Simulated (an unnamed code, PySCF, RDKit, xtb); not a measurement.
# GaSiNH8O3: which of the isomers drawn lies lowest?, part 2 of 3

A sample of isomers of GaSiNH8O3 is drawn. Aim: find which of them has the lowest free energy at 298.15 K, then its properties. The sample is small against all isomers, and the most stable one of this formula need not be in it. One structure proposed beforehand is put among the starts (marked given), to see whether the search confirms or beats it.

xtb, the unnamed code and PySCF; isolated molecules. The steps go on from the part before.

**7. The relaxed candidates**

```csv
label,spin,r2SCAN-D4/def2-SVP (kcal/mol),"PBE0-D4/def2-SVP, relaxed (kcal/mol)",time,note
c489a,singlet,0.0,0.0,4 min,
c489b,singlet,0.1,0.0,2.2 min,same minimum as c489a
c172b,singlet,14.2,11.4,3.2 min,
c061b,singlet,19.4,12.0,5.8 min,rearranged to [NH2][SiH]([OH])[O][GaH2][OH2] ‡
c216a,singlet,46.3,42.6,2.4 min,
```

‡ marks the bonded skeleton alone, with all bonds drawn single: no Lewis structure was assigned that passes a check against the bond lengths.

c489a: Bond lengths: Ga1–N2 2.108 Å, Ga1–O3 1.855 Å, O3–Si6 1.608 Å, O4–Si6 1.692 Å, O5–Si6 1.663 Å, N2–H7 1.019 Å, N2–H8 1.019 Å, N2–H9 1.037 Å, Ga1–H10 1.576 Å, Ga1–H11 1.572 Å, Si6–H12 1.486 Å, O4–H13 0.963 Å, O5–H14 0.961 Å. Some angles: N2–Ga1–O3 94.8°, Ga1–O3–Si6 135.1°, O3–Si6–O4 108.0°, O3–Si6–O5 116.0°, O4–Si6–O5 101.9°, Ga1–N2–H7 114.1°, Ga1–N2–H8 112.7°, Ga1–N2–H9 105.1°, N2–Ga1–H10 102.7°, N2–Ga1–H11 104.1°.

c489b: Bond lengths: Ga1–N2 2.108 Å, Ga1–O3 1.855 Å, O3–Si6 1.608 Å, O4–Si6 1.663 Å, O5–Si6 1.692 Å, N2–H7 1.019 Å, N2–H8 1.037 Å, N2–H9 1.019 Å, Ga1–H10 1.576 Å, Ga1–H11 1.572 Å, Si6–H12 1.486 Å, O4–H13 0.961 Å, O5–H14 0.963 Å. Some angles: N2–Ga1–O3 94.8°, Ga1–O3–Si6 135.2°, O3–Si6–O4 116.1°, O3–Si6–O5 108.0°, O4–Si6–O5 101.8°, Ga1–N2–H7 112.7°, Ga1–N2–H8 105.1°, Ga1–N2–H9 114.2°, N2–Ga1–H10 102.7°, N2–Ga1–H11 104.1°.

c172b: Bond lengths: Ga1–N2 2.065 Å, Ga1–O3 1.817 Å, Ga1–O4 1.842 Å, O4–Si6 1.615 Å, O5–Si6 1.703 Å, N2–H7 1.021 Å, N2–H8 1.036 Å, N2–H9 1.018 Å, Ga1–H10 1.564 Å, O3–H11 0.961 Å, Si6–H12 1.493 Å, Si6–H13 1.498 Å, O5–H14 0.962 Å. Some angles: N2–Ga1–O3 90.6°, N2–Ga1–O4 98.9°, O3–Ga1–O4 113.0°, Ga1–O4–Si6 135.2°, O4–Si6–O5 106.8°, Ga1–N2–H7 105.0°, Ga1–N2–H8 105.9°, Ga1–N2–H9 118.1°, N2–Ga1–H10 111.9°, O3–Ga1–H10 122.6°.

c061b: Bond lengths: Ga1–O4 1.870 Å, Ga1–O5 2.087 Å, N2–Si6 1.770 Å, O3–Si6 1.679 Å, O4–Si6 1.612 Å, O5–H7 1.012 Å, N2–H8 1.018 Å, N2–H9 1.018 Å, Si6–H10 1.487 Å, O3–H11 0.962 Å, Ga1–H12 1.569 Å, Ga1–H13 1.566 Å, O5–H14 0.970 Å. Some angles: Ga1–O4–Si6 124.4°, O4–Ga1–O5 94.3°, N2–Si6–O3 98.3°, N2–Si6–O4 107.7°, O3–Si6–O4 113.7°, O4–Ga1–H12 112.2°, O4–Ga1–H13 111.5°, O5–Ga1–H12 100.9°, O5–Ga1–H13 102.2°, Ga1–O5–H7 104.3°.

**8. Harmonic analysis of the finalists**

In this search the thermal terms come from GFN2-xTB at its own nearest minimum. The first, c216a:

start.xyz reads:

```xyz
14
c216a
Ga    -1.028845     0.094209     0.615028
N      0.121152    -0.483158    -1.005790
O     -2.067912     1.350094    -0.154471
O     -1.772346    -1.463589     1.134683
O      0.415819     0.690438     1.552657
Si     1.854104    -0.021412    -0.725996
H     -3.007741     1.185899    -0.034985
H     -1.531383    -1.708331     2.033099
H      0.380591     1.629949     1.756936
H     -0.284842    -0.019910    -1.821886
H     -0.009625    -1.488805    -1.133920
H      2.386215    -0.802015     0.413134
H      1.949836     1.454265    -0.633207
H      2.581979    -0.446730    -1.966385
```

Command:

```
xtb start.xyz --gfn 2 --ohess tight
```

Standard output, shortened:

```text
[...]
         ::                     SUMMARY                     ::
         :::::::::::::::::::::::::::::::::::::::::::::::::::::
         :: total energy             -22.270325195960 Eh    ::
         :: gradient norm              0.000093905262 Eh/a0 ::
         :: HOMO-LUMO gap              5.285140483511 eV    ::
         ::.................................................::
         :: SCC energy               -22.411061133318 Eh    ::
         :: -> isotropic ES            0.143029858556 Eh    ::
         :: -> anisotropic ES         -0.004976171135 Eh    ::
         :: -> anisotropic XC         -0.000729218220 Eh    ::
         :: -> dispersion             -0.009037824876 Eh    ::
         :: repulsion energy           0.140735937359 Eh    ::
         :: add. restraining           0.000000000000 Eh    ::
         :: total charge               0.000000000000 e     ::
         :::::::::::::::::::::::::::::::::::::::::::::::::::::
[...]
          | TOTAL ENERGY              -22.270325195961 Eh   |
          | TOTAL ENTHALPY            -22.170576190578 Eh   |
          | TOTAL FREE ENERGY         -22.221863830116 Eh   |
          | GRADIENT NORM               0.000093903961 Eh/α |
[...]
```

**9. Zero-point energy and free-energy terms**

As xtb prints them, at 298.15 K, with its own treatment of low modes:

```csv
label,SMILES,spin,lowest mode (cm⁻¹),zero-point (kcal/mol),G − E (kcal/mol)
c489a,[NH3+][GaH2-][O][SiH](O)O,singlet,30,55.4,32.5
c172b,[NH3+][Ga@H-]([OH])[O][SiH2]O,singlet,39,55.5,32.5
c061b,[NH2][SiH]([OH])[O][GaH2][OH2] ‡,singlet,44,53.5,30.8
c216a,[OH][Ga-]([OH])([OH])[NH2+][SiH3],singlet,38,54.2,30.4
```

‡ marks the bonded skeleton alone, with all bonds drawn single: no Lewis structure was assigned that passes a check against the bond lengths.

**10. The final energy**

Each finalist gets a single point at CCSD(T)/def2-SVP + MP2/def2-TZVPP - MP2/def2-SVP.

c489a, CCSD(T)/def2-SVP:

input.yaml reads:

```yaml
crystal:
  periodic: [false, false, false]
  atoms:
    - symbol: Ga
      position_ang: [0.023671, -1.939137, -1.493457]
    - symbol: N
      position_ang: [1.092971, -1.401238, 0.242169]
    - symbol: O
      position_ang: [-0.944987, -0.358972, -1.576258]
    - symbol: O
      position_ang: [-0.769966, 0.619757, 0.902763]
    - symbol: O
      position_ang: [-3.153122, -0.020419, 0.068582]
    - symbol: Si
      position_ang: [-1.706888, 0.567314, -0.505023]
    - symbol: H
      position_ang: [1.226616, -2.165341, 0.903076]
    - symbol: H
      position_ang: [2.008392, -1.004721, 0.033029]
    - symbol: H
      position_ang: [0.520511, -0.663669, 0.694010]
    - symbol: H
      position_ang: [-0.829936, -3.170894, -1.005701]
    - symbol: H
      position_ang: [1.122097, -1.996912, -2.615840]
    - symbol: H
      position_ang: [-1.889823, 1.939824, -1.043850]
    - symbol: H
      position_ang: [-1.279887, 0.765644, 1.706757]
    - symbol: H
      position_ang: [-3.815327, -0.252661, -0.588227]
basis:
  gaussian:
    orbitals: def2-SVP
correlation:
  method: ccsd_t
  frozen_orbitals: {Si: 5, O: 1, "N": 1, Ga: 9, H: 0}
```

Command:

```
dft run input.yaml --threads 2 --pin off --max-ram 6090MiB --events-out events.jsonl --progress --plain --runs-dir runs
```

Standard output, shortened:

```text
Warning: RAYON_NUM_THREADS=2 ignored (pool sized by the plan → 2); use --threads N
Functional definition: HF
  name "HF"
[...]
1431 factors; integrals over basis functions are off by at most 1.3e-3 eV
[...]
mean field -67906.70333684 eV, -2495.5253188123 hartree, gradient 2.9e-6 eV, S^2 0.000000; 0 other end points of the search recorded, 0 dependent functions left out
18 core orbitals not correlated: weight in the atoms' cores, before any rotation towards them, 1.000 or more for the frozen orbitals, at most 0.000 for the correlated occupied ones
reference -67906.70333684 eV, -2495.5253188123 hartree; 24, 24 occupied and 104, 104 virtual orbitals, 1431 factors
second order -28.90800172 eV of doubles, -0.00000000 eV of singles
cycle   1  -28.87326864 eV  change    3.5e-2 eV  update   1.3e-1
[...]
cycle   9  -29.82213689 eV  change    6.1e-6 eV  update   1.5e-5
perturbative correction -0.71804056 eV, -0.0263875038 hartree
Total energy: -67937.24351430 eV, -2496.6476496328 hartree
```

Run time: 75 s. Hardware: 2 threads of Intel Xeon Platinum 8259CL at 2.50GHz (Skylake/Cascade Lake), shared host; peak memory 1.2 GiB.

**11. c489a at MP2/def2-TZVPP**

input.yaml reads:

```yaml
crystal:
  periodic: [false, false, false]
  atoms:
    - {symbol: Ga, position_ang: [0.023671, -1.939137, -1.493457]}
    - {symbol: "N", position_ang: [1.092971, -1.401238, 0.242169]}
    - {symbol: O, position_ang: [-0.944987, -0.358972, -1.576258]}
    - {symbol: O, position_ang: [-0.769966, 0.619757, 0.902763]}
    - {symbol: O, position_ang: [-3.153122, -0.020419, 0.068582]}
    - {symbol: Si, position_ang: [-1.706888, 0.567314, -0.505023]}
    - {symbol: H, position_ang: [1.226616, -2.165341, 0.903076]}
    - {symbol: H, position_ang: [2.008392, -1.004721, 0.033029]}
    - {symbol: H, position_ang: [0.520511, -0.663669, 0.694010]}
    - {symbol: H, position_ang: [-0.829936, -3.170894, -1.005701]}
    - {symbol: H, position_ang: [1.122097, -1.996912, -2.615840]}
    - {symbol: H, position_ang: [-1.889823, 1.939824, -1.043850]}
    - {symbol: H, position_ang: [-1.279887, 0.765644, 1.706757]}
    - {symbol: H, position_ang: [-3.815327, -0.252661, -0.588227]}
basis:
  gaussian: {orbitals: def2-TZVPP}
correlation: {method: mp2, frozen_orbitals: {Si: 5, O: 1, "N": 1, Ga: 9, H: 0}}
```

Command:

```
dft run input.yaml --threads 2 --pin off --max-ram 6090MiB --events-out events.jsonl --progress --plain --runs-dir runs
```

Standard output, shortened:

```text
Warning: RAYON_NUM_THREADS=2 ignored (pool sized by the plan → 2); use --threads N
[... 2 set-up lines as earlier in the session ...]
[...]
1965 factors; integrals over basis functions are off by at most 1.1e-3 eV
[...]
mean field -67926.31218719 eV, -2496.2459307713 hartree, gradient 5.0e-6 eV, S^2 0.000000; 0 other end points of the search recorded, 0 dependent functions left out
18 core orbitals not correlated: weight in the atoms' cores, before any rotation towards them, 1.000 or more for the frozen orbitals, at most 0.000 for the correlated occupied ones
reference -67926.31218719 eV, -2496.2459307713 hartree; 24, 24 occupied and 284, 284 virtual orbitals, 1965 factors
second order -35.71341279 eV of doubles, -0.00000000 eV of singles
Total energy: -67962.02559999 eV, -2497.5583744841 hartree
```

Run time: 29 s. Hardware: 2 threads of Intel Xeon Platinum 8259CL at 2.50GHz (Skylake/Cascade Lake), shared host; peak memory 1.1 GiB.

**12. c216a at CCSD(T)/def2-SVP**

input.yaml reads:

```yaml
crystal:
  periodic: [false, false, false]
  atoms:
    - {symbol: Ga, position_ang: [-1.028845, 0.094209, 0.615028]}
    - {symbol: "N", position_ang: [0.121152, -0.483158, -1.005790]}
    - {symbol: O, position_ang: [-2.067912, 1.350094, -0.154471]}
    - {symbol: O, position_ang: [-1.772346, -1.463589, 1.134683]}
    - {symbol: O, position_ang: [0.415819, 0.690438, 1.552657]}
    - {symbol: Si, position_ang: [1.854104, -0.021412, -0.725996]}
    - {symbol: H, position_ang: [-3.007741, 1.185899, -0.034985]}
    - {symbol: H, position_ang: [-1.531383, -1.708331, 2.033099]}
    - {symbol: H, position_ang: [0.380591, 1.629949, 1.756936]}
    - {symbol: H, position_ang: [-0.284842, -0.019910, -1.821886]}
    - {symbol: H, position_ang: [-0.009625, -1.488805, -1.133920]}
    - {symbol: H, position_ang: [2.386215, -0.802015, 0.413134]}
    - {symbol: H, position_ang: [1.949836, 1.454265, -0.633207]}
    - {symbol: H, position_ang: [2.581979, -0.446730, -1.966385]}
basis:
  gaussian: {orbitals: def2-SVP}
correlation: {method: ccsd_t, frozen_orbitals: {Si: 5, O: 1, "N": 1, Ga: 9, H: 0}}
```

Command:

```
dft run input.yaml --threads 2 --pin off --max-ram 6090MiB --events-out events.jsonl --progress --plain --runs-dir runs
```

Standard output, shortened:

```text
Warning: RAYON_NUM_THREADS=2 ignored (pool sized by the plan → 2); use --threads N
[... 2 set-up lines as earlier in the session ...]
[...]
1428 factors; integrals over basis functions are off by at most 1.1e-3 eV
[...]
mean field -67904.76940793 eV, -2495.4542482356 hartree, gradient 1.4e-6 eV, S^2 0.000000; 0 other end points of the search recorded, 0 dependent functions left out
18 core orbitals not correlated: weight in the atoms' cores, before any rotation towards them, 1.000 or more for the frozen orbitals, at most 0.000 for the correlated occupied ones
reference -67904.76940793 eV, -2495.4542482356 hartree; 24, 24 occupied and 104, 104 virtual orbitals, 1428 factors
second order -29.10599074 eV of doubles, -0.00000000 eV of singles
cycle   1  -29.05232913 eV  change    5.4e-2 eV  update   1.3e-1
[...]
cycle   9  -30.01661081 eV  change    4.1e-6 eV  update   2.6e-5
perturbative correction -0.73453801 eV, -0.0269937740 hartree
Total energy: -67935.52055675 eV, -2496.5843321109 hartree
```

Run time: 69 s. Hardware: 2 threads of Intel Xeon Platinum 8259CL at 2.50GHz (Skylake/Cascade Lake), shared host; peak memory 1.2 GiB.

**13. Free energies and the winner**

Energies in kcal/mol from c489a; G adds the thermal terms to the CCSD(T)/def2-SVP + MP2/def2-TZVPP - MP2/def2-SVP energy.

```csv
label,SMILES,spin,PBE0-D4/def2-SVP,HF/def2-SVP,MP2/def2-SVP,CCSD(T)/def2-SVP + MP2/def2-TZVPP - MP2/def2-SVP,G,share at equilibrium,T1
c489a,[NH3+][GaH2-][O][SiH](O)O,singlet,0.0,0.0,0.0,0.0,0.0,100.0 %,0.012
c172b,[NH3+][Ga@H-]([OH])[O][SiH2]O,singlet,11.4,11.2,9.5,12.7,12.7,< 0.1 %,0.012
c061b,[NH2][SiH]([OH])[O][GaH2][OH2] ‡,singlet,12.0,18.4,13.4,16.4,14.7,< 0.1 %,0.012
c216a,[OH][Ga-]([OH])([OH])[NH2+][SiH3],singlet,42.6,44.6,40.0,46.1,44.0,< 0.1 %,0.012
```

‡ marks the bonded skeleton alone, with all bonds drawn single: no Lewis structure was assigned that passes a check against the bond lengths.

Lowest found: c489a, `[NH3+][GaH2-][O][SiH](O)O`, a singlet. Bond lengths: Ga1–N2 2.108 Å, Ga1–O3 1.855 Å, O3–Si6 1.608 Å, O4–Si6 1.692 Å, O5–Si6 1.663 Å, N2–H7 1.019 Å, N2–H8 1.019 Å, N2–H9 1.037 Å, Ga1–H10 1.576 Å, Ga1–H11 1.572 Å, Si6–H12 1.486 Å, O4–H13 0.963 Å, O5–H14 0.961 Å. Some angles: N2–Ga1–O3 94.8°, Ga1–O3–Si6 135.1°, O3–Si6–O4 108.0°, O3–Si6–O5 116.0°, O4–Si6–O5 101.9°, Ga1–N2–H7 114.1°, Ga1–N2–H8 112.7°, Ga1–N2–H9 105.1°, N2–Ga1–H10 102.7°, N2–Ga1–H11 104.1°.

```xyz
14

Ga    0.0237   -1.9391   -1.4935
N     1.0930   -1.4012    0.2422
O    -0.9450   -0.3590   -1.5763
O    -0.7700    0.6198    0.9028
O    -3.1531   -0.0204    0.0686
Si   -1.7069    0.5673   -0.5050
H     1.2266   -2.1653    0.9031
H     2.0084   -1.0047    0.0330
H     0.5205   -0.6637    0.6940
H    -0.8299   -3.1709   -1.0057
H     1.1221   -1.9969   -2.6158
H    -1.8898    1.9398   -1.0438
H    -1.2799    0.7656    1.7068
H    -3.8153   -0.2527   -0.5882
```

**14. Density, orbitals and dipole (PBE0/def2-SVPD)**

input.yaml reads:

```yaml
crystal:
  periodic: [false, false, false]
  atoms:
    - symbol: Ga
      position_ang: [0.023671, -1.939137, -1.493457]
    - symbol: N
      position_ang: [1.092971, -1.401238, 0.242169]
    - symbol: O
      position_ang: [-0.944987, -0.358972, -1.576258]
    - symbol: O
      position_ang: [-0.769966, 0.619757, 0.902763]
    - symbol: O
      position_ang: [-3.153122, -0.020419, 0.068582]
    - symbol: Si
      position_ang: [-1.706888, 0.567314, -0.505023]
    - symbol: H
      position_ang: [1.226616, -2.165341, 0.903076]
    - symbol: H
      position_ang: [2.008392, -1.004721, 0.033029]
    - symbol: H
      position_ang: [0.520511, -0.663669, 0.694010]
    - symbol: H
      position_ang: [-0.829936, -3.170894, -1.005701]
    - symbol: H
      position_ang: [1.122097, -1.996912, -2.615840]
    - symbol: H
      position_ang: [-1.889823, 1.939824, -1.043850]
    - symbol: H
      position_ang: [-1.279887, 0.765644, 1.706757]
    - symbol: H
      position_ang: [-3.815327, -0.252661, -0.588227]
basis:
  gaussian: {orbitals: def2-SVPD}
hamiltonian: {xc: pbe0}
output: {forces: true, orbitals: {seedname: orbitals}}
```

Command:

```
dft run input.yaml --threads 2 --pin off --max-ram 6090MiB --events-out events.jsonl --progress --plain --runs-dir runs
```

Standard output, shortened:

```text
Warning: RAYON_NUM_THREADS=2 ignored (pool sized by the plan → 2); use --threads N
[... 2 set-up lines as earlier in the session ...]
[...]
2080 factors; integrals over basis functions are off by at most 1.5e-3 eV
[...]
mean field -67989.74433632 eV, -2498.5770192558 hartree, gradient 7.5e-5 eV, S^2 0.000000; 0 other end points of the search recorded, 0 dependent functions left out
[...]
Atom 9 at    -0.829936    -3.170894    -1.005701 Å, force     0.015077     0.034469    -0.012391 eV/Å
Atom 10 at     1.122097    -1.996912    -2.615840 Å, force    -0.032202     0.001904     0.014066 eV/Å
Atom 11 at    -1.889823     1.939824    -1.043850 Å, force    -0.006569    -0.023481     0.032167 eV/Å
Atom 12 at    -1.279887     0.765644     1.706757 Å, force     0.089658     0.016713    -0.055920 eV/Å
Atom 13 at    -3.815327    -0.252661    -0.588227 Å, force     0.012367     0.010045     0.119097 eV/Å
Dipole moment:     0.336311    -0.006598     0.678637 e Å
```

It took 20 s on 2 threads of Intel Xeon Platinum 8259CL at 2.50GHz (Skylake/Cascade Lake), shared host; peak memory 0.82 GiB.

**15. Electronic excitations (TD-CAM-B3LYP/def2-SVPD)**

An in-house driver calls PySCF's response routines at TD-CAM-B3LYP/def2-SVPD; it has no typed input.

Standard output:

```text
coarse grid: 54264 points
cycle   1  E = -2499.0163692354  dE = -2.062e-02  |g| = 1.237e+00  |ddm| = 5.228e+00
cycle   2  E = -2498.7802049199  dE =  2.362e-01  |g| = 1.693e+00  |ddm| = 3.700e+00
cycle   3  E = -2499.2888542100  dE = -5.086e-01  |g| = 1.431e-01  |ddm| = 1.950e+00
cycle   4  E = -2499.2916109699  dE = -2.757e-03  |g| = 7.807e-02  |ddm| = 2.667e-01
cycle   5  E = -2499.2926740268  dE = -1.063e-03  |g| = 1.038e-02  |ddm| = 8.049e-02
cycle   6  E = -2499.2926924762  dE = -1.845e-05  |g| = 4.639e-03  |ddm| = 2.613e-02
cycle   7  E = -2499.2926956336  dE = -3.157e-06  |g| = 7.500e-04  |ddm| = 6.558e-03
final grid: 112808 points
cycle   8  E = -2499.2927008155  dE = -1.366e-07  |g| = 8.212e-04  |ddm| = 6.344e-03
cycle   9  E = -2499.2927007757  dE =  3.983e-08  |g| = 1.008e-03  |ddm| = 2.350e-03
cycle  10  E = -2499.2927009141  dE = -1.384e-07  |g| = 6.468e-05  |ddm| = 1.009e-03
cycle  11  E = -2499.2927009149  dE = -7.776e-10  |g| = 2.863e-05  |ddm| = 1.325e-04
converged SCF energy = -2499.2927009149

Static polarisability (au): isotropic 75.911, principal 71.630 73.020 83.082

Singlet excitations
state   eV       nm        f      main configurations
  1   6.6792    185.6   0.02024   H->L 0.72, H->L+1 0.15
  2   7.1233    174.1   0.00366   H->L+1 0.43, H->L+4 0.23, H->L 0.17
  3   7.5968    163.2   0.04152   H->L+3 0.50, H->L+2 0.42
  4   7.8051    158.9   0.08423   H-1->L 0.62, H-2->L 0.12
  5   7.9514    155.9   0.03420   H-3->L+1 0.18, H-2->L+1 0.16, H-2->L 0.12
  6   8.0293    154.4   0.02959   H->L+4 0.30, H-1->L+1 0.21, H->L+1 0.08
  7   8.1091    152.9   0.06318   H->L+2 0.26, H->L+3 0.19, H-3->L 0.14
  8   8.2026    151.2   0.03263   H-5->L 0.15, H-1->L+1 0.14, H-4->L 0.13

Triplet excitations (Tamm-Dancoff, eV): 6.3948 6.8760 7.2149
```

The roots found:

```csv
excited state,energy (eV),strength
1,6.679,0.0202
2,7.123,0.0037
3,7.597,0.0415
4,7.805,0.0842
5,7.951,0.0342
6,8.029,0.0296
7,8.109,0.0632
8,8.203,0.0326
```

**16. NMR shieldings (GIAO PBE0/pcSseg-1)**

An in-house driver calls PySCF's response routines at GIAO PBE0/pcSseg-1; it has no typed input.

Standard output:

```text
coarse grid: 54264 points
cycle   1  E = -2498.5488535702  dE = -9.905e-03  |g| = 1.518e+00  |ddm| = 3.401e+00
cycle   2  E = -2498.0689637225  dE =  4.799e-01  |g| = 2.204e+00  |ddm| = 2.292e+00
cycle   3  E = -2498.8472111339  dE = -7.782e-01  |g| = 3.060e-01  |ddm| = 1.678e+00
cycle   4  E = -2498.8618653479  dE = -1.465e-02  |g| = 1.093e-01  |ddm| = 2.306e-01
cycle   5  E = -2498.8636362525  dE = -1.771e-03  |g| = 2.309e-02  |ddm| = 7.661e-02
cycle   6  E = -2498.8637163051  dE = -8.005e-05  |g| = 7.497e-03  |ddm| = 1.733e-02
cycle   7  E = -2498.8637231623  dE = -6.857e-06  |g| = 8.832e-04  |ddm| = 4.477e-03
final grid: 112808 points
cycle   8  E = -2498.8638003553  dE = -3.072e-08  |g| = 1.090e-03  |ddm| = 1.873e-03
cycle   9  E = -2498.8638001444  dE =  2.108e-07  |g| = 1.594e-03  |ddm| = 1.656e-03
cycle  10  E = -2498.8638005525  dE = -4.081e-07  |g| = 1.491e-04  |ddm| = 9.636e-04
cycle  11  E = -2498.8638005563  dE = -3.814e-09  |g| = 4.762e-05  |ddm| = 1.183e-04
cycle  12  E = -2498.8638005566  dE = -3.320e-10  |g| = 4.357e-06  |ddm| = 2.986e-05
converged SCF energy = -2498.8638005566

GIAO shielding tensors (ppm)
atom      isotropic    diamagn.    paramagn.     s11        s22        s33       span
  0 Ga    1512.408    2637.787   -1125.379   1356.381   1496.921   1683.922    327.540
  1 N      231.352     320.060     -88.708    217.960    225.361    250.735     32.775
  2 O      246.098     402.091    -155.993    199.451    243.506    295.337     95.886
  3 O      272.062     394.010    -121.948    239.173    266.528    310.486     71.314
  4 O      262.642     388.004    -125.362    230.456    250.242    307.228     76.773
  5 Si     401.663     879.693    -478.029    371.797    387.109    446.083     74.286
  6 H       29.903      30.420      -0.517     23.926     24.997     40.785     16.859
  7 H       29.528      31.776      -2.248     23.807     25.008     39.770     15.963
  8 H       24.709      31.807      -7.098     12.618     19.134     42.375     29.757
  9 H       26.640      28.209      -1.569     21.041     21.685     37.193     16.152
 10 H       26.811      27.894      -1.084     20.838     21.551     38.043     17.205
 11 H       26.424      28.673      -2.249     22.762     23.366     33.142     10.380
 12 H       29.659      31.915      -2.256     21.659     24.502     42.817     21.159
 13 H       29.477      28.951       0.526     22.025     23.995     42.410     20.385
```

Isotropic shieldings, averaged over atoms that the bond graph makes equivalent (absolute, not shifts):

```csv
atoms,shielding (ppm)
Ga1,1512.4
N2,231.4
O3,246.1
"O4, O5",267.4
Si6,401.7
"H7, H8, H9",28.05
"H10, H11",26.73
H12,26.42
"H13, H14",29.57
```

(Continued in part 3 of 3.)
